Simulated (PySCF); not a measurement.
# C6H8NO2−: runs on many settings, part 2 of 2

PySCF 2.14.0. Atoms count from 0.

### Step 4. Shielding tensors: PBE0/pcSseg-1

The job: settings as JSON, then the geometry in Å.

```
{"job": {"kind": "nmr", "xc": "PBE0", "basis": "pcSseg-1", "pop": false, "scf": {"conv": 1e-11}}, "charge": -1, "multiplicity": 1}
C      2.016370    -0.818366     0.852487
N      1.663827    -0.939407    -0.542578
C      0.529078    -0.520414    -0.935417
C     -0.556235     0.074334    -0.162996
C     -1.443514    -1.047442     0.614201
O     -2.253880    -1.625319    -0.100945
O     -1.189933    -1.143210     1.811997
C     -0.420801     1.395889     0.523822
C     -1.317366     1.253650    -0.675982
H      2.683127    -1.649063     1.096017
H      2.567812     0.113895     1.014028
H      1.152034    -0.837140     1.519560
H      0.326844    -0.694047    -1.993713
H     -0.873203     1.502914     1.500725
H      0.501099     1.954609     0.405793
H     -2.388102     1.273742    -0.523413
H     -1.004157     1.717405    -1.606005
```

With the program's defaults for keys left out, this is: GIAO PBE0/pcSseg-1 NMR shielding, non-relativistic, gas phase.

The log of the run:

```text
final grid: 143632 points
cycle   1  E = -437.8816291700  dE =  1.508e+00  |g| = 1.094e+00  |ddm| = 3.806e+00
cycle   2  E = -437.5142716259  dE =  3.674e-01  |g| = 1.788e+00  |ddm| = 3.213e+00
cycle   3  E = -438.1067412449  dE = -5.925e-01  |g| = 1.895e-01  |ddm| = 2.340e+00
cycle   4  E = -438.1142504845  dE = -7.509e-03  |g| = 8.269e-02  |ddm| = 2.815e-01
cycle   5  E = -438.1154827901  dE = -1.232e-03  |g| = 4.107e-02  |ddm| = 1.008e-01
cycle   6  E = -438.1158013215  dE = -3.185e-04  |g| = 9.109e-03  |ddm| = 3.849e-02
cycle   7  E = -438.1158158820  dE = -1.456e-05  |g| = 2.994e-03  |ddm| = 9.053e-03
cycle   8  E = -438.1158175608  dE = -1.679e-06  |g| = 1.131e-03  |ddm| = 3.283e-03
cycle   9  E = -438.1158178009  dE = -2.401e-07  |g| = 4.431e-04  |ddm| = 1.294e-03
cycle  10  E = -438.1158178429  dE = -4.205e-08  |g| = 4.508e-05  |ddm| = 3.940e-04
cycle  11  E = -438.1158178434  dE = -4.778e-10  |g| = 2.294e-05  |ddm| = 9.270e-05
cycle  12  E = -438.1158178435  dE = -1.062e-10  |g| = 9.833e-06  |ddm| = 3.023e-05
cycle  13  E = -438.1158178435  dE = -2.296e-11  |g| = 1.118e-06  |ddm| = 1.288e-05
cycle  14  E = -438.1158178435  dE = -2.046e-12  |g| = 8.391e-07  |ddm| = 2.560e-06
converged SCF energy = -438.1158178435

GIAO shielding tensors (ppm)
atom      isotropic    diamagn.    paramagn.     s11        s22        s33       span
  0 C      144.949     249.453    -104.504    125.654    134.642    174.551     48.897
  1 N      -90.054     328.786    -418.840   -406.410   -127.380    263.627    670.037
  2 C        8.602     248.491    -239.890   -101.375     21.740    105.440    206.815
  3 C      147.693     258.404    -110.712    106.185    140.271    196.622     90.437
  4 C       19.998     241.841    -221.842    -71.554     45.435     86.113    157.667
  5 O      -13.933     405.377    -419.310   -193.050    -34.734    185.984    379.035
  6 O        4.006     405.837    -401.831   -158.507     11.455    159.069    317.576
  7 C      172.144     252.341     -80.197    141.595    173.002    201.834     60.240
  8 C      174.996     255.079     -80.082    148.835    171.069    205.085     56.250
  9 H       28.532      30.064      -1.532     25.332     27.647     32.617      7.285
 10 H       28.903      31.608      -2.704     25.446     28.220     33.044      7.598
 11 H       25.995      31.500      -5.506     20.976     26.975     30.033      9.057
 12 H       23.797      31.329      -7.532     20.448     22.714     28.229      7.780
 13 H       30.720      32.371      -1.651     26.608     27.440     38.111     11.504
 14 H       31.511      33.398      -1.887     27.407     27.930     39.197     11.791
 15 H       31.118      32.587      -1.469     25.980     28.403     38.971     12.992
 16 H       31.608      33.445      -1.837     26.355     28.370     40.099     13.744
```

Wall time 1.9 min (1 thread, shared host).

The references, computed at this level on geometries of the same kind, shield at (ppm): 1H TMS 31.72, 13C TMS 186.9, 15N NH3 267.7, 17O H2O 336.1. Their shielding less the atom's gives the shift. The references are single molecules in the gas phase, so shifts against H2O, NH3, PH3, H3PO4 or CFCl3 are not on the usual liquid scales and can be off by tens of ppm. Atoms listed in one row are averaged.

| atoms | environment | σ (ppm) | δ (ppm) |
| --- | --- | --- | --- |
| C2 | C=N carbon | 8.6 | 178.3 |
| C4 | carboxylate carbon | 20.0 | 166.9 |
| C0 | methyl carbon bonded to N | 144.9 | 42.0 |
| C3 | three-membered-ring carbon | 147.7 | 39.2 |
| C7, C8 | three-membered-ring carbon | 173.6 | 13.4 |
| H12 | hydrogen on a C=N carbon | 23.80 | 7.92 |
| H9, H10, H11 | hydrogen on a methyl carbon bonded to N | 27.81 | 3.91 |
| H13, H15 | hydrogen on a three-membered-ring carbon | 30.92 | 0.80 |
| H14, H16 | hydrogen on a three-membered-ring carbon | 31.56 | 0.16 |
| N1 | imine nitrogen | -90.1 | 357.8 |
| O5 | carboxylate oxygen | -13.9 | 350.0 |
| O6 | carboxylate oxygen | 4.0 | 332.1 |

Ring of atoms C3, C7, C8: NICS(0) -40.2, NICS(1) -8.3, NICS(1)zz -20.0 ppm (means of both faces; NICS(1) differs between them: -9.4 and -7.3).

In rings of three or four atoms NICS is ruled by the nearby σ bonds, so it says little on aromaticity.

The fields below are evaluated on a grid from the run's orbitals.

Frontier orbitals at PBE0/pcSseg-1, with the share of their density that lies nearest to each atom:

| orbital | energy (eV) | lies on |
| --- | --- | --- |
| HOMO | -1.64 | O5 46 %; C3 17 %; O6 16 % |
| LUMO | 3.81 | C2 30 %; N1 29 %; H12 8 % |

ELF in a plane through or near 6 of the atoms.

Values, 10 rows by 14 columns:
```
0.00 0.00 0.00 0.00 0.00 0.00 0.00 0.00 0.00 0.00 0.00 0.00 0.00 0.00
0.00 0.00 0.00 0.00 0.00 0.00 0.00 0.00 0.00 0.00 0.00 0.00 0.00 0.00
0.00 0.00 0.00 0.00 0.00 0.00 0.00 0.06 0.01 0.01 0.01 0.00 0.00 0.00
0.00 0.00 0.00 0.32 0.71 0.02 0.01 0.40 0.07 0.51 0.22 0.01 0.00 0.00
0.00 0.00 0.17 0.40 0.75 0.33 0.06 0.47 0.55 0.69 0.83 0.50 0.00 0.00
0.00 0.01 0.99 1.00 0.36 0.50 0.08 0.38 0.50 0.51 0.99 0.94 0.00 0.00
0.00 0.00 0.55 0.83 0.11 0.06 0.06 0.61 0.55 0.13 0.01 0.01 0.00 0.00
0.00 0.00 0.00 0.00 0.00 0.00 0.14 0.43 0.77 0.70 0.21 0.00 0.00 0.00
0.00 0.00 0.00 0.00 0.00 0.00 0.01 0.04 0.63 0.58 0.05 0.00 0.00 0.00
0.00 0.00 0.00 0.00 0.00 0.00 0.00 0.00 0.01 0.00 0.00 0.00 0.00 0.00
```
The map spans 11.7 Å across and 9.9 Å up, centred on the molecule. Atoms in the plane (x, y in Å): C0 (-2.3, 0.1), C3 (0.6, -0.1), C4 (0.7, -1.7), C8 (1.9, 0.6), H9 (-3.3, -0.3), H15 (2.8, 0.1).

On the surface of density 0.002 e/bohr³ the electrostatic potential runs from -6.29 V near O5 to -2.47 V near H10.

### Step 5. TDDFT and polarisability: PBE0/def2-SVPD in chloroform

The job, as its differences from that of step 4:

```diff
@@ -1,2 +1,2 @@
-{"job": {"kind": "nmr", "xc": "PBE0", "basis": "pcSseg-1", "pop": false, "scf": {"conv": 1e-11}}, "charge": -1, "multiplicity": 1}
+{"job": {"kind": "uv", "xc": "PBE0", "basis": "def2-SVPD", "solvent": "chloroform", "nstates": 6, "ntriplets": 2, "tda": true, "grid": 4}, "charge": -1, "multiplicity": 1}
 C      2.016370    -0.818366     0.852487
```

Level: TDA PBE0/def2-SVPD, vertical, IEF-PCM chloroform (non-equilibrium linear response), core orbitals frozen in the response.

The log of the run:

```text
coarse grid: 14712 points
cycle   1  E = -437.6647050503  dE =  1.333e+00  |g| = 1.025e+00  |ddm| = 7.007e+00
cycle   2  E = -437.3417248030  dE =  3.230e-01  |g| = 1.673e+00  |ddm| = 4.059e+00
cycle   3  E = -437.8739409606  dE = -5.322e-01  |g| = 1.316e-01  |ddm| = 2.620e+00
cycle   4  E = -437.8773201585  dE = -3.379e-03  |g| = 6.720e-02  |ddm| = 4.572e-01
cycle   5  E = -437.8783051294  dE = -9.850e-04  |g| = 2.397e-02  |ddm| = 1.707e-01
cycle   6  E = -437.8784246611  dE = -1.195e-04  |g| = 6.024e-03  |ddm| = 7.925e-02
cycle   7  E = -437.8784320101  dE = -7.349e-06  |g| = 1.538e-03  |ddm| = 1.378e-02
final grid: 381712 points
cycle   8  E = -437.9503343888  dE = -4.503e-05  |g| = 1.202e-02  |ddm| = 2.367e-01
cycle   9  E = -437.9502936825  dE =  4.071e-05  |g| = 1.882e-02  |ddm| = 5.584e-02
cycle  10  E = -437.9503644247  dE = -7.074e-05  |g| = 1.523e-03  |ddm| = 2.923e-02
cycle  11  E = -437.9503648940  dE = -4.693e-07  |g| = 4.160e-04  |ddm| = 3.029e-03
cycle  12  E = -437.9503649191  dE = -2.509e-08  |g| = 2.260e-04  |ddm| = 8.403e-04
cycle  13  E = -437.9503649290  dE = -9.873e-09  |g| = 3.845e-05  |ddm| = 3.977e-04
cycle  14  E = -437.9503649293  dE = -3.008e-10  |g| = 1.295e-05  |ddm| = 1.095e-04
converged SCF energy = -437.9503649293

Static polarisability (au): isotropic 113.101, principal 102.711 108.253 128.340

Singlet excitations
state   eV       nm        f      main configurations
  1   4.8079    257.9   0.02697   H->L 0.45, H-2->L 0.37, H-1->L 0.11
  2   5.1204    242.1   0.07432   H-1->L 0.46, H->L 0.40, H-2->L 0.09
  3   5.2333    236.9   0.02572   H-1->L 0.40, H-2->L 0.39, H->L 0.11
  4   5.9266    209.2   0.00562   H-3->L 0.87, H-2->L 0.11
  5   6.0860    203.7   0.01543   H->L+1 0.87
  6   6.3524    195.2   0.01257   H-1->L+1 0.68, H-1->L+3 0.09

Triplet excitations (Tamm-Dancoff, eV): 4.0082 4.2772
```

Wall time 3.1 min (1 thread, shared host).

The orbitals next to the gap, with their largest atomic shares:

| orbital | eV | atoms |
| --- | --- | --- |
| HOMO−3 | -6.46 | O5 40 %, O6 32 %, C4 10 % |
| HOMO−2 | -6.23 | N1 41 %, O6 10 %, C0 10 % |
| HOMO−1 | -5.80 | O6 42 %, O5 35 %, C3 6 % |
| HOMO | -5.47 | O5 26 %, O6 24 %, C3 16 % |
| LUMO | 0.55 | N1 30 %, C2 30 %, C3 7 % |
| LUMO+1 | 1.63 | C0 15 %, C2 11 %, C4 8 % |
| LUMO+2 | 2.07 | O5 13 %, C0 12 %, C8 12 % |

With each of the 6 states as a Gaussian band of 0.4 eV half-width at 1/e, the curve within the window shown has maxima at 243 nm (ε 4,600), 201 nm (ε 1,200) L/(mol cm). Beyond the last state computed it falls off for lack of states. The curve at chosen wavelengths:

(nm, ε (L/mol/cm)): (186, 383), (190, 660), (195, 995), (199, 1152), (203, 1170), (208, 1051), (212, 967), (216, 1030), (221, 1457), (225, 2087), (229, 2873), (234, 3821), (238, 4352), (242, 4574), (246, 4475), (251, 3995), (255, 3440), (259, 2835), (264, 2109), (268, 1603), (272, 1182), (277, 776), (281, 537), (285, 363), (290, 215), (294, 137)

Ground-state properties from the same run:

| property | computed |
| --- | --- |
| polarisability (Å³) | 16.76 |
| HOMO–LUMO gap (eV) | 6.02 |
| −ε(HOMO) (eV) | 5.47 |

### Step 6. Comparing the runs: spin-spin couplings

Couplings (Hz), each a mean over the pairs like the one named, with basis size and wall time:

| run | C2–H12 | C7–H13 | C7–H14 | C0–H9 | H9–H10 | C0–H12 | N1–H12 | functions | time |
| --- | --- | --- | --- | --- | --- | --- | --- | --- | --- |
| X3LYP/MINI in acetonitrile | 96.5 | 87.7 | 85.1 | 73.5 | -8.8 | 8.3 | -7.0 | 53 | 21 s |
| PBE0/6-311G** in chloroform | 151.1 | 149.4 | 140.5 | 121.3 | -13.2 | 14.4 | -11.2 | 210 | 93 s |

### Step 7. Summary of results

The summary covers parts 1 to 2.

```
                                                               quantity                                            value
                             largest coupling of the table (X3LYP/MINI)                          1J(C,H) C2–H12, 96.5 Hz
13C shifts against TMS (PBE0/pcSseg-1, means over atoms taken as alike)               178.3, 166.9, 42.0, 39.2, 13.4 ppm
 1H shifts against TMS (PBE0/pcSseg-1, means over atoms taken as alike)                       7.92, 3.91, 0.80, 0.16 ppm
                                 15N shifts against NH3 (PBE0/pcSseg-1)                                        357.8 ppm
                                 17O shifts against H2O (PBE0/pcSseg-1)                                 350.0, 332.1 ppm
                                        lowest singlet (PBE0/def2-SVPD)                      4.81 eV (258 nm), f = 0.027
                               brightest single state of those computed                      state 2, 5.12 eV, f = 0.074
                                                         lowest triplet                                          4.01 eV
                               range of J(C2,H12), mean over like pairs                                 96.5 to 151.1 Hz
                                          property runs in this session  4, of which 0 failed and 1 gave unsound results
```

In words: Single values in the summary come from the first run of each kind that ended normally (X3LYP/MINI; PBE0/pcSseg-1; PBE0/def2-SVPD), which need not be the best level. A minimal basis gives no usable values, so read them as a test of settings alone. Of the pairs tabulated at X3LYP/MINI, C2–H12 couples most strongly (96.5 Hz; Fermi contact 95.2 Hz). Couplings across rotatable bonds belong to this one conformer; where others are populated, the observed values are averages. At PBE0/pcSseg-1: Shielding is most anisotropic at N1 (span 670 ppm, paramagnetic term -419 ppm). The lowest singlet, at 4.81 eV, is HOMO→LUMO 0.45, HOMO−2→LUMO 0.37 and is weak; of the 6 states computed, the strongest absorption comes from state 2 at 5.12 eV. The lowest triplet lies 0.80 eV below the lowest singlet. The coupling C2–H12, as a mean over pairs of its kind, runs from 96.5 Hz (X3LYP/MINI in acetonitrile) to 151.1 Hz (PBE0/6-311G** in chloroform). Couplings from bases without tight functions are rough.
